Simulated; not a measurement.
# HClF2: a trial structure relaxed, part 2 of 3

Aim: relax a trial structure of HClF2 and see where it ends.

DFT PBE+D3(BJ), scalar-relativistic, plane waves, PAW.

**4. Rough relaxation on the coarse mesh**

The input, input.yaml:

```yaml
crystal:
  lattice:
    - [3.62834761, 0.0, 0.0]
    - [-1.81417381, 3.1422412, 0.0]
    - [0.0, 0.0, 4.60211614]
  atoms:
    - { symbol: H, position: [0.0, 0.0, 0.0] }
    - { symbol: Cl, position: [0.0, 0.0, 0.5] }
    - { symbol: F, position: [0.33333333, 0.66666667, 0.2703], spin: 1.0 }
    - { symbol: F, position: [0.66666667, 0.33333333, 0.7297], spin: 1.0 }
basis:
  ecutwfc: 420
kpoints:
  mp_grid: { grid: [6, 6, 4] }
hamiltonian:
  xc: pbe
  dispersion: d3bj
scf:
  occupations: { method: gaussian, width: 0.1 }
  lower_state_search: "off"
output:
  forces: true
  stress: true
  eigenvalues: true
  populations: true
magnetization:
  spin_polarized: true
relax:
  adjacent_minimum: "off"
  f_tol: 0.04
  max_steps: 70
  cell: { stress_tol: 0.4 }
```

Started as:

```
> dft run input.yaml --threads 1 --pin off --max-ram 2560MiB --backend cpu --events-out ev --progress --plain --runs-dir out
```

Standard output:

```text
Warning: RAYON_NUM_THREADS=1 ignored (pool sized by the plan → 1); use --threads N
Engine: dft, aarch64-unknown-linux-gnu
Pseudopotentials: kind: paw
Pseudopotential: H, paw, valence charge 1, recommended cutoff 420 eV (normal), H.paw
Pseudopotential: Cl, paw, valence charge 7, recommended cutoff 420 eV (normal), Cl.paw
Pseudopotential: F, paw, valence charge 7, recommended cutoff 420 eV (normal), F.paw
Functional definition: PBE
  parameter kappa = 0.804
  parameter beta = 0.06672455060314922
  exchange = pbe_x(kappa = kappa, mu = beta*pi^2/3)
  correlation = pbe_c(beta = beta)
Crystal: 4 atoms, lattice volume = 52.469 Å³
Basis set: ecut = 420 eV, 1011 PW (Γ), exchange–correlation on 50×50×64 points (8 copies of the dense FFT grid, shifted against one another)
Bands: 16, of which v1, the nominal top of the filled ones, is band 11 counted from 1 (10 counted from 0)
Symmetry: 12 space group operations
Space group: P-3m1 (ITA 164), of the structure as read, at distance tolerance 3.7e-5 Å
Magnetic group: BNS 164.85 (UNI 1315), of the structure as read, at distance tolerance 3.7e-5 Å
k-points: 24 of 144
Non-local potential: H, projectors of the file, l = 0: 2, l = 1: 1
Non-local potential: Cl, projectors of the file, l = 0: 2, l = 1: 2, l = 2: 2
Non-local potential: F, projectors of the file, l = 0: 2, l = 1: 2, l = 2: 1
PAW form: soft (Blöchl's): semilocal exchange-correlation on the pseudo side does not see the compensation charge
PAW one-centre angular grid: H, 110 points (default); XC on 64 Gauss nodes
PAW one-centre angular grid: Cl, 110 points (default); XC on 64 Gauss nodes
PAW one-centre angular grid: F, 110 points (default); XC on 64 Gauss nodes
Starting moments: Σ|m| = 2 μB on 2 of 4 sites
Initial wavefunctions: pseudopotential atomic-orbital guess
Functional: x = pbe(κ = 0.804, μ = 0.2195149727645171), c = pbe(β = 0.06672455060314922)
SCF iter   1: F=—  HF=-2704.251077 eV  |F-HF|=—  |Δ(HF+E_count)|=         —  Δρ=5.72e-2 (↑3.21e-2 ↓5.72e-2)  dr2=8.80e-1  dr2_m=8.32e-1  M=1.579 μB ∫|m|=1.652 μB  β_m=0.30  ethr=3.10e-3  ⟨swp⟩=5.9  Hψ=4003  notcnv=0
preconditioner: auto → none  [metal: Δε(μ)=0.015 eV  Ē_g=14.896 eV  σ=0.100 eV  W_gap=0.08  n_scr=8 (ndim 8)  ℏωp=24.0 eV  f_vac=0.067  D(μ)=4.12/eV (n_scr^D=52)  sad-step TF]
SCF iter   2: F=—  HF=-2704.329308 eV  |F-HF|=—  |Δ(HF+E_count)|=   7.82e-2  Δρ=3.40e-2 (↑2.74e-2 ↓3.40e-2)  dr2=2.15e-1  dr2_m=4.15e-1  M=1.726 μB ∫|m|=1.813 μB  β_m=0.30  ethr=3.10e-3  ⟨swp⟩=2.0  Hψ=1304  notcnv=0  defer=3
SCF iter   3: F=—  HF=-2704.415205 eV  |F-HF|=—  |Δ(HF+E_count)|=   8.59e-2  Δρ=2.23e-2 (↑2.18e-2 ↓2.23e-2)  dr2=2.71e-2  dr2_m=2.27e-1  M=1.777 μB ∫|m|=1.887 μB  β_m=0.30  ethr=9.79e-4  ⟨swp⟩=2.1  Hψ=978  notcnv=0  defer=13
SCF iter   4: F=—  HF=-2704.482587 eV  |F-HF|=—  |Δ(HF+E_count)|=   6.74e-2  Δρ=1.71e-2 (↑1.71e-2 ↓1.60e-2)  dr2=1.04e-2  dr2_m=1.28e-1  M=1.839 μB ∫|m|=1.970 μB  β_m=0.30  ethr=1.23e-4  ⟨swp⟩=2.2  Hψ=1369  notcnv=0  defer=13
SCF iter   5: F=—  HF=-2704.525642 eV  |F-HF|=—  |Δ(HF+E_count)|=   4.31e-2  Δρ=1.28e-2 (↑1.27e-2 ↓1.28e-2)  dr2=6.89e-4  dr2_m=7.82e-2  M=1.853 μB ∫|m|=2.011 μB  β_m=0.30  ethr=4.73e-5  ⟨swp⟩=2.4  Hψ=1197  notcnv=0  defer=13
SCF iter   6: F=—  HF=-2704.552971 eV  |F-HF|=—  |Δ(HF+E_count)|=   2.73e-2  Δρ=1.02e-2 (↑9.83e-3 ↓1.02e-2)  dr2=3.83e-4  dr2_m=4.82e-2  M=1.863 μB ∫|m|=2.047 μB  β_m=0.30  ethr=3.13e-6  ⟨swp⟩=2.0  Hψ=1274  notcnv=0  defer=13
Mixer restart at iter 6: flushing history
spin-set hold released at iteration 6 (site moments contracting): the magnetisation degrees of freedom join the quasi-Newton model from the next iteration; the mixer history was flushed
SCF iter   7: F=—  HF=-2704.570384 eV  |F-HF|=—  |Δ(HF+E_count)|=   1.74e-2  Δρ=8.35e-3 (↑7.60e-3 ↓8.35e-3)  dr2=7.16e-4  dr2_m=3.05e-2  M=1.870 μB ∫|m|=2.078 μB  β_m=0.58  ethr=1.74e-6  ⟨swp⟩=2.0  Hψ=1226  notcnv=0  defer=13
SCF iter   8: F=—  HF=-2704.608655 eV  |F-HF|=—  |Δ(HF+E_count)|=   3.83e-2  Δρ=5.38e-3 (↑3.17e-3 ↓5.38e-3)  dr2=2.53e-2  dr2_m=2.69e-3  M=1.879 μB ∫|m|=2.218 μB  β_m=0.46  ethr=1.74e-6  ⟨swp⟩=3.1  Hψ=1881  notcnv=0  defer=14
SCF iter   9: F=—  HF=-2704.605888 eV  |F-HF|=—  |Δ(HF+E_count)|=   2.77e-3  Δρ=2.26e-3 (↑1.79e-3 ↓2.26e-3)  dr2=5.24e-4  dr2_m=1.92e-3  M=1.881 μB ∫|m|=2.231 μB  β_m=0.73  ethr=1.74e-6  ⟨swp⟩=2.0  Hψ=1619  notcnv=0  defer=14
SCF iter  10: F=—  HF=-2704.610003 eV  |F-HF|=—  |Δ(HF+E_count)|=   4.12e-3  Δρ=1.95e-3 (↑1.95e-3 ↓1.78e-3)  dr2=9.05e-4  dr2_m=1.55e-3  M=1.885 μB ∫|m|=2.274 μB  β_m=0.86  ethr=1.74e-6  ⟨swp⟩=2.0  Hψ=1227  notcnv=0  defer=15
SCF iter  11: F=—  HF=-2704.618582 eV  |F-HF|=—  |Δ(HF+E_count)|=   8.58e-3  Δρ=3.14e-3 (↑1.03e-3 ↓3.14e-3)  dr2=6.71e-3  dr2_m=1.67e-3  M=1.846 μB ∫|m|=2.361 μB  β_m=0.14  ethr=1.74e-6  ⟨swp⟩=2.2  Hψ=1369  notcnv=0  defer=15  recentre
SCF iter  12: F=—  HF=-2704.615541 eV  |F-HF|=—  |Δ(HF+E_count)|=   3.04e-3  Δρ=1.70e-3 (↑1.62e-3 ↓1.70e-3)  dr2=7.36e-4  dr2_m=1.15e-3  M=1.875 μB ∫|m|=2.335 μB  β_m=0.33  ethr=1.74e-6  ⟨swp⟩=2.0  Hψ=1281  notcnv=0  defer=16
SCF iter  13: F=—  HF=-2704.623707 eV  |F-HF|=—  |Δ(HF+E_count)|=   8.17e-3  Δρ=8.59e-4 (↑8.59e-4 ↓6.93e-4)  dr2=1.36e-3  dr2_m=1.43e-4  M=1.858 μB ∫|m|=2.465 μB  β_m=0.68  ethr=1.74e-6  ⟨swp⟩=2.5  Hψ=1456  notcnv=0  defer=16
SCF iter  14: F=—  HF=-2704.623916 eV  |F-HF|=—  |Δ(HF+E_count)|=   2.09e-4  Δρ=5.22e-4 (↑3.74e-4 ↓5.22e-4)  dr2=2.39e-5  dr2_m=9.09e-5  M=1.846 μB ∫|m|=2.472 μB  β_m=0.84  ethr=1.74e-6  ⟨swp⟩=2.4  Hψ=1173  notcnv=0  defer=17
SCF iter  15: F=—  HF=-2704.624393 eV  |F-HF|=—  |Δ(HF+E_count)|=   4.77e-4  Δρ=1.42e-4 (↑1.20e-4 ↓1.42e-4)  dr2=1.37e-5  dr2_m=5.81e-6  M=1.837 μB ∫|m|=2.506 μB  β_m=0.92  ethr=1.09e-7  ⟨swp⟩=2.8  Hψ=1471  notcnv=0  defer=23
SCF iter  16: F=—  HF=-2704.624381 eV  |F-HF|=—  |Δ(HF+E_count)|=   1.21e-5  Δρ=8.06e-5 (↑6.11e-5 ↓8.06e-5)  dr2=9.96e-7  dr2_m=2.36e-6  M=1.838 μB ∫|m|=2.498 μB  β_m=0.91  ethr=6.25e-8  ⟨swp⟩=2.0  Hψ=1190  notcnv=0  defer=24
SCF iter  17: F=—  HF=-2704.624395 eV  |F-HF|=—  |Δ(HF+E_count)|=   1.40e-5  Δρ=2.25e-5 (↑2.25e-5 ↓2.00e-5)  dr2=3.24e-7  dr2_m=1.70e-7  M=1.836 μB ∫|m|=2.504 μB  β_m=0.96  ethr=4.53e-9  ⟨swp⟩=2.6  Hψ=1393  notcnv=0  defer=25
iter 18 did not close the SCF: its close was put off for a magnetic moment that had not settled (scf_convergence_deferred on its scf_iter line)
SCF iter  18: F=-2704.624395 eV  HF=-2704.624395 eV  |F-HF|=7.71e-8  |Δ(HF+E_count)|=   3.71e-7  Δρ=1.03e-5 (↑2.83e-6 ↓1.03e-5)  dr2=8.89e-8  dr2_m=1.11e-8  M=1.837 μB ∫|m|=2.503 μB  β_m=0.82  ethr=4.55e-10  ⟨swp⟩=5.1  Hψ=3580  notcnv=0
iter 19 did not close the SCF: its close was put off until two iterations running show no level that it waits for move by more than its bar (scf_convergence_deferred on its scf_iter line)
SCF iter  19: F=-2704.624395 eV  HF=-2704.624395 eV  |F-HF|=9.30e-10  |Δ(HF+E_count)|=   2.16e-8  Δρ=3.49e-6 (↑1.99e-6 ↓3.49e-6)  dr2=3.81e-9  dr2_m=2.87e-9  M=1.837 μB ∫|m|=2.503 μB  β_m=0.75  ethr=4.04e-10  ⟨swp⟩=2.0  Hψ=2573  notcnv=0
SCF iter  20: F=-2704.624395 eV  HF=-2704.624395 eV  |F-HF|=9.96e-10  |Δ(HF+E_count)|=   1.15e-8  Δρ=1.10e-6 (↑1.02e-6 ↓1.10e-6)  dr2=1.54e-9  dr2_m=2.97e-10  M=1.837 μB ∫|m|=2.503 μB  ethr=1.73e-11  ⟨swp⟩=1.1  Hψ=2162  notcnv=0
SCF 1 converged in 20 iterations: F = -2704.624395 eV  dr2 = 1.54e-9
relax step   1: F+E_penalty+E_count = -2704.62439520 eV  Δ(F+E_penalty+E_count) = +0.000e0 eV  max|allowed force component| = 6.258e-1 eV/Å  Δτ_max = 0.0000 Å  P = -0.196 GPa  Ω = 52.469 Å³  (20 SCF iters, dr2 threshold 1.00e-7 eV, accepted)
[... from here on, the SCF cycles and remarks between the steps are left out ...]
relax step   2: F+E_penalty+E_count = -2704.94240189 eV  Δ(F+E_penalty+E_count) = -3.180e-1 eV  max|allowed force component| = 5.420e-1 eV/Å  Δτ_max = 0.0857 Å  P = -1.595 GPa  Ω = 50.944 Å³  energy of the carried Pulay correction = +4.784e-3 eV  (10 SCF iters, dr2 threshold 4.00e-7 eV, accepted)
relax step   3: F+E_penalty+E_count = -2705.23675871 eV  Δ(F+E_penalty+E_count) = -2.944e-1 eV  max|allowed force component| = 3.638e-1 eV/Å  Δτ_max = 0.0758 Å  P = -2.179 GPa  Ω = 49.156 Å³  energy of the carried Pulay correction = +1.057e-2 eV  (9 SCF iters, dr2 threshold 4.00e-7 eV, accepted)
relax step   4: F+E_penalty+E_count = -2705.49493696 eV  Δ(F+E_penalty+E_count) = -2.582e-1 eV  max|allowed force component| = 2.407e-1 eV/Å  Δτ_max = 0.0388 Å  P = -1.880 GPa  Ω = 47.446 Å³  energy of the carried Pulay correction = +1.630e-2 eV  (9 SCF iters, dr2 threshold 4.00e-7 eV, accepted)
relax step   5: F+E_penalty+E_count = -2705.73143975 eV  Δ(F+E_penalty+E_count) = -2.365e-1 eV  max|allowed force component| = 1.660e-1 eV/Å  Δτ_max = 0.0203 Å  P = -0.901 GPa  Ω = 45.794 Å³  energy of the carried Pulay correction = +2.203e-2 eV  (9 SCF iters, dr2 threshold 4.00e-7 eV, accepted)
relax step   6: F+E_penalty+E_count = -2705.96674928 eV  Δ(F+E_penalty+E_count) = -2.353e-1 eV  max|allowed force component| = 6.279e-2 eV/Å  Δτ_max = 0.0080 Å  P = -3.508 GPa  Ω = 46.248 Å³  energy of the carried Pulay correction = +2.044e-2 eV  (7 SCF iters, dr2 threshold 4.00e-7 eV, accepted)
relax step   7: F+E_penalty+E_count = -2706.10090589 eV  Δ(F+E_penalty+E_count) = -1.342e-1 eV  max|allowed force component| = 1.291e-2 eV/Å  Δτ_max = 0.0158 Å  P = -1.230 GPa  Ω = 44.235 Å³  energy of the carried Pulay correction = +2.761e-2 eV  (9 SCF iters, dr2 threshold 4.00e-7 eV, accepted)
relax step   8: F+E_penalty+E_count = -2706.10885890 eV  Δ(F+E_penalty+E_count) = -7.953e-3 eV  max|allowed force component| = 3.859e-3 eV/Å  Δτ_max = 0.0081 Å  P = +0.582 GPa  Ω = 43.213 Å³  energy of the carried Pulay correction = +3.138e-2 eV  (7 SCF iters, dr2 threshold 4.00e-7 eV, accepted)
relax step   9: F+E_penalty+E_count = -2706.11042067 eV  Δ(F+E_penalty+E_count) = -1.562e-3 eV  max|allowed force component| = 2.627e-3 eV/Å  Δτ_max = 0.0006 Å  P = +0.075 GPa  Ω = 43.474 Å³  energy of the carried Pulay correction = +3.041e-2 eV  (7 SCF iters, dr2 threshold 4.00e-7 eV, accepted)
relax step  10: F+E_penalty+E_count = -2706.15526770 eV  Δ(F+E_penalty+E_count) = -4.485e-2 eV  max|allowed force component| = 4.943e-3 eV/Å  Δτ_max = 0.0000 Å  P = +1.469 GPa  Ω = 43.474 Å³  stress off target by 2.41e0 GPa  SCF on the basis re-selected at this cell (its energy is not comparable with the rows above)  (7 SCF iters)
relax step  11: F+E_penalty+E_count = -2706.16290945 eV  Δ(F+E_penalty+E_count) = -7.642e-3 eV  max|allowed force component| = 2.463e-3 eV/Å  Δτ_max = 0.0192 Å  P = +0.294 GPa  Ω = 44.400 Å³  energy of the carried Pulay correction = -3.357e-3 eV  (7 SCF iters, dr2 threshold 4.00e-7 eV, accepted)
relax step  12: F+E_penalty+E_count = -2706.16235881 eV  Δ(F+E_penalty+E_count) = +5.506e-4 eV  max|allowed force component| = 1.333e-2 eV/Å  Δτ_max = 0.0222 Å  P = +0.051 GPa  Ω = 44.653 Å³  energy of the carried Pulay correction = -4.262e-3 eV  (6 SCF iters, dr2 threshold 4.00e-7 eV, accepted)
relax step  13: F+E_penalty+E_count = -2706.16807950 eV  Δ(F+E_penalty+E_count) = -5.721e-3 eV  max|allowed force component| = 1.422e-2 eV/Å  Δτ_max = 0.0000 Å  P = +0.297 GPa  Ω = 44.653 Å³  stress off target by 3.97e-1 GPa  SCF on the basis re-selected at this cell (its energy is not comparable with the rows above)  (6 SCF iters)
basis re-selected at this cell: Δ(F+E_penalty+E_count) = -5.721e-3 eV, ΔP = +0.246 GPa vs the last step (what re-selecting the basis moved, of the pressure what is left beyond the Pulay correction that the steps carried, after the strain that the cell walked since its last selection, with what the two solves' SCF thresholds leave and, on support functions, any second-order correction that the steps lacked; it is no measure of the basis error at this ecutwfc). This SCF's stress stands 3.97e-1 GPa from its target on what of the cell is left free (relax.cell.stress_tol is 4.00e-1 GPa) and its largest allowed force component is 1.42e-2 eV/Å (relax.f_tol is 4.00e-2 eV/Å): within both
SCF converged after 6 iterations
Magnetization: 1.9957 μB (11.9979 up, 10.0021 down)
Absolute magnetization: 2.0451 μB (∫|ρ↑−ρ↓|, with the PAW one-centre terms)
Spin contamination: 0.0049 ħ² per cell (⟨S²⟩ above its minimum at these occupations)
Per-site moments (μB) at R_I (Å): [(-0.012624666260608876, 0.6545103580792265), (0.35742560116247124, 0.6545103580792265), (0.5929270306164884, 1.0053183373151862), (0.5929270306164884, 1.0053183373151862)]
Free energy (F): -2706.168080 eV
Harris-Foulkes:  -2706.168080 eV  (|F-HF|=2.02e-10)
Internal energy: -2706.165414 eV  (E = F + TS)
E sigma→0 (E₀):  -2706.166747 eV
Entropy (-TS):   -0.002665 eV (-0.666 meV/atom)
Fermi energy:    1.616084 eV
--- Per-component energies (eV) ---
  E_band       = -114.783793
  E_kinetic    = 575.787512
  E_local      = -1322.578181  (includes V_loc(G=0)·N_el)
  E_nonlocal   = 177.826521
  E_hartree    = 456.226279
  E_xc         = -270.630014
  E_vxc        = -331.555558  (∫ρ·V_xc dr)
  E_paw        = -1058.418198  (= ΣΔE_a)
  E_vpaw       = -126.719589  (= ΣTr[D̂ρ^β])
  E_aug_tail   = 0.003319  (compensation charges beyond the density's cutoff)
  E_ewald      = -1264.001956
  E_disp       = -0.380696  (pairwise vdW)
  E_smearing   = -0.002665  (= −TS)
  E_closure    = -0.000000  (closes the sum)
  Σ components = -2706.168080   (vs F -2706.168080, Δ=0.00e0)
--- Forces (eV/Å), atoms counted from 1 ---
  atom   1  H      0.00000000    -0.00000000     0.00000000
  atom   2  Cl    -0.00000000    -0.00000000     0.00000000
  atom   3  F     -0.00000000     0.00000000    -0.01421890
  atom   4  F      0.00000000    -0.00000000     0.01421890
  max |Σ_I F_I| component: 5.20e-18 eV/Å
--- Stress (GPa, compression-positive) ---
        0.397401      -0.000000      -0.000000
       -0.000000       0.397401      -0.000000
        0.000000      -0.000000       0.097567
  P = ⅓ Tr σ = 0.2975 GPa (2.975 kbar)
--- Band table (eV; the first three rows and the last of 48) ---
  k-point 0 ↑: bands = ["-19.6717", "-18.8372", "-14.4110", "-2.3186", "-2.3186", "-1.2188", "-1.2188", "-1.1696", "-0.5736", "0.6468", "1.3284", "1.3284", "3.0537", "12.0218", "15.0408", "15.0408"]
  k-point 1 ↑: bands = ["-19.5018", "-18.9113", "-14.0071", "-4.7895", "-2.1205", "-2.1205", "-0.9827", "-0.9827", "-0.2337", "0.1804", "1.0872", "1.0872", "7.7324", "13.2136", "13.2614", "13.2614"]
  k-point 2 ↑: bands = ["-19.1607", "-19.1558", "-13.4800", "-6.7943", "-1.9203", "-1.9203", "-0.6233", "-0.6233", "-0.3610", "-0.3128", "0.7248", "0.7248", "11.8270", "11.8270", "13.3187", "14.9622"]
  k-point 23 ↓: bands = ["-18.0155", "-18.0155", "-12.7511", "-6.8771", "-1.8911", "-1.8911", "0.8541", "1.0173", "1.0586", "1.0586", "2.0890", "2.0890", "12.1510", "12.1510", "13.5656", "16.5463"]
--- Relaxed structure (11 steps of the walk, 11 accepted, 2 SCFs on fresh bases) ---
  F+E_penalty+E_count = -2706.16807950 eV   max|allowed force component| = 1.422e-2 eV/Å   (the final SCF, on the basis selected at the relaxed cell)
  cell:  # Å, volume = 44.6528 Å³
    - [4.030862530314886, 3.2069964003155006e-9, -8.480116990371267e-33]
    - [-2.0154312679347837, 3.490829348812015, -4.018507918567378e-17]
    - [4.682559231280989e-26, -5.88549349391933e-17, 3.1733835543235225]
  atoms:
    - { symbol: H, position: [5.736628026453789e-34, 8.682976779427778e-35, -7.53880790143122e-19] }
    - { symbol: Cl, position: [7.703719777548943e-34, 0.0, 0.5] }
    - { symbol: F, position: [0.33333333333333337, 0.6666666666666666, 0.22803921759459703] }
    - { symbol: F, position: [0.6666666666666667, 0.3333333333333333, 0.771960782405403] }
--- Löwdin populations: 4 sites ---
  site symbol       q [e]    m [muB]
     0      H      0.6834    -0.0222
     1     Cl      6.4945     0.8264
     2      F      7.3545     0.5991
     3      F      7.3545     0.5991
  spilling = 0.005142 (of n_electrons = 22.000000)
```

Run time: 33 s. Hardware: 1 thread of Arm Neoverse V2, shared host; peak memory 0.31 GiB.

Step by step:

| step | E - E(step 1) (eV/cell) | largest force component (eV/Å) | pressure (GPa) | volume (Å³) |
| --- | --- | --- | --- | --- |
| 1 | 0.0000 | 0.6258 | -0.20 | 52.47 |
| 2 | -0.3180 | 0.5420 | -1.60 | 50.94 |
| 3 | -0.6124 | 0.3638 | -2.18 | 49.16 |
| 4 | -0.8705 | 0.2407 | -1.88 | 47.45 |
| 5 | -1.1070 | 0.1660 | -0.90 | 45.79 |
| 6 | -1.3424 | 0.0628 | -3.51 | 46.25 |
| 7 | -1.4765 | 0.0129 | -1.23 | 44.24 |
| 8 | -1.4845 | 0.0039 | 0.58 | 43.21 |
| 9 | -1.4860 | 0.0026 | 0.07 | 43.47 |
| 10 | -1.5309 | 0.0049 | 1.47 | 43.47 |
| 11 | -1.5385 | 0.0025 | 0.29 | 44.40 |
| 12 | -1.5380 | 0.0133 | 0.05 | 44.65 |
| 13 | -1.5437 | 0.0142 | 0.30 | 44.65 |

Step 1 is the start. Steps 10, 13 each repeat the geometry before them on a plane-wave basis chosen anew, so the energy can jump there without any move.

|  | before | after | change |
| --- | --- | --- | --- |
| a (Å) | 3.628 | 4.031 | +11.1 % |
| b (Å) | 3.628 | 4.031 | +11.1 % |
| c (Å) | 4.602 | 3.173 | -31.0 % |
| volume (Å³/atom) | 13.12 | 11.16 | -14.9 % |
| shortest distance (Å) | 2.301 | 1.587 | -31.0 % |
| space group (0.01 Å) | P-3m1 | P-3m1 | same |

Forces and stress were held to the start's 12 operations: a distortion of lower symmetry was not tested.

Per atom:

| atom | moment in the atom's sphere (μB) | Löwdin electrons |
| --- | --- | --- |
| H1 | -0.01 | 0.68 |
| Cl2 | 0.36 | 6.49 |
| F3 | 0.59 | 7.35 |
| F4 | 0.59 | 7.35 |

**5. Coarse relaxation, continued**

The end of the coarse run is made exact in the group found at a tolerance of 0.06 Å and reduced to its primitive cell.

The input, input.yaml:

```yaml
crystal:
  lattice:
    - [4.0308625303, 0.0, 0.0]
    - [-2.0154312652, 3.4908293504, 0.0]
    - [0.0, 0.0, 3.1733835543]
  atoms:
    - { symbol: H, position: [0.0, 0.0, 0.0] }
    - { symbol: Cl, position: [0.0, 0.0, 0.5], spin: 0.39 }
    - { symbol: F, position: [0.3333333333, 0.6666666667, 0.2280392176], spin: 0.65 }
    - { symbol: F, position: [0.6666666667, 0.3333333333, 0.7719607824], spin: 0.65 }
basis:
  ecutwfc: 420
kpoints:
  mp_grid: { grid: [6, 6, 6] }
hamiltonian:
  xc: pbe
  dispersion: d3bj
scf:
  occupations: { method: gaussian, width: 0.1 }
  lower_state_search: "off"
output:
  forces: true
  stress: true
  eigenvalues: true
  populations: true
magnetization:
  spin_polarized: true
relax:
  adjacent_minimum: "off"
  f_tol: 0.04
  max_steps: 70
  cell: { stress_tol: 0.4 }
```

Started as:

```
> dft run input.yaml --threads 1 --pin off --max-ram 2560MiB --backend cpu --events-out ev --progress --plain --runs-dir out
```

Standard output, shortened:

```text
[...]
relax step   4: F+E_penalty+E_count = -2706.23564785 eV  Δ(F+E_penalty+E_count) = -6.188e-4 eV  max|allowed force component| = 5.999e-4 eV/Å  Δτ_max = 0.0000 Å  P = +0.094 GPa  Ω = 44.794 Å³  stress off target by 1.09e-1 GPa  SCF on the basis re-selected at this cell (its energy is not [...]
SCF converged after 5 iterations
Magnetization: 1.9990 μB (11.9995 up, 10.0005 down)
[...]
    - { symbol: Cl, position: [0.0, -1.2037062152420224e-35, 0.49999999999999994] }
    - { symbol: F, position: [0.33333333333333337, 0.6666666666666667, 0.22777585061946345] }
    - { symbol: F, position: [0.6666666666666667, 0.3333333333333333, 0.7722241493805363] }
--- Löwdin populations: 4 sites ---
  site symbol       q [e]    m [muB]
     0      H      0.6935    -0.0209
     1     Cl      6.4894     0.8074
     2      F      7.3509     0.6097
     3      F      7.3509     0.6097
  spilling = 0.005237 (of n_electrons = 22.000000)
```

Wall time 11 s (1 thread of Arm Neoverse V2, shared host); peak memory 0.31 GiB.

Site by site:

| atom | moment in the atom's sphere (μB) | Löwdin electrons |
| --- | --- | --- |
| H1 | -0.01 | 0.69 |
| Cl2 | 0.34 | 6.49 |
| F3 | 0.60 | 7.35 |
| F4 | 0.60 | 7.35 |

[end of part 2 of 3]
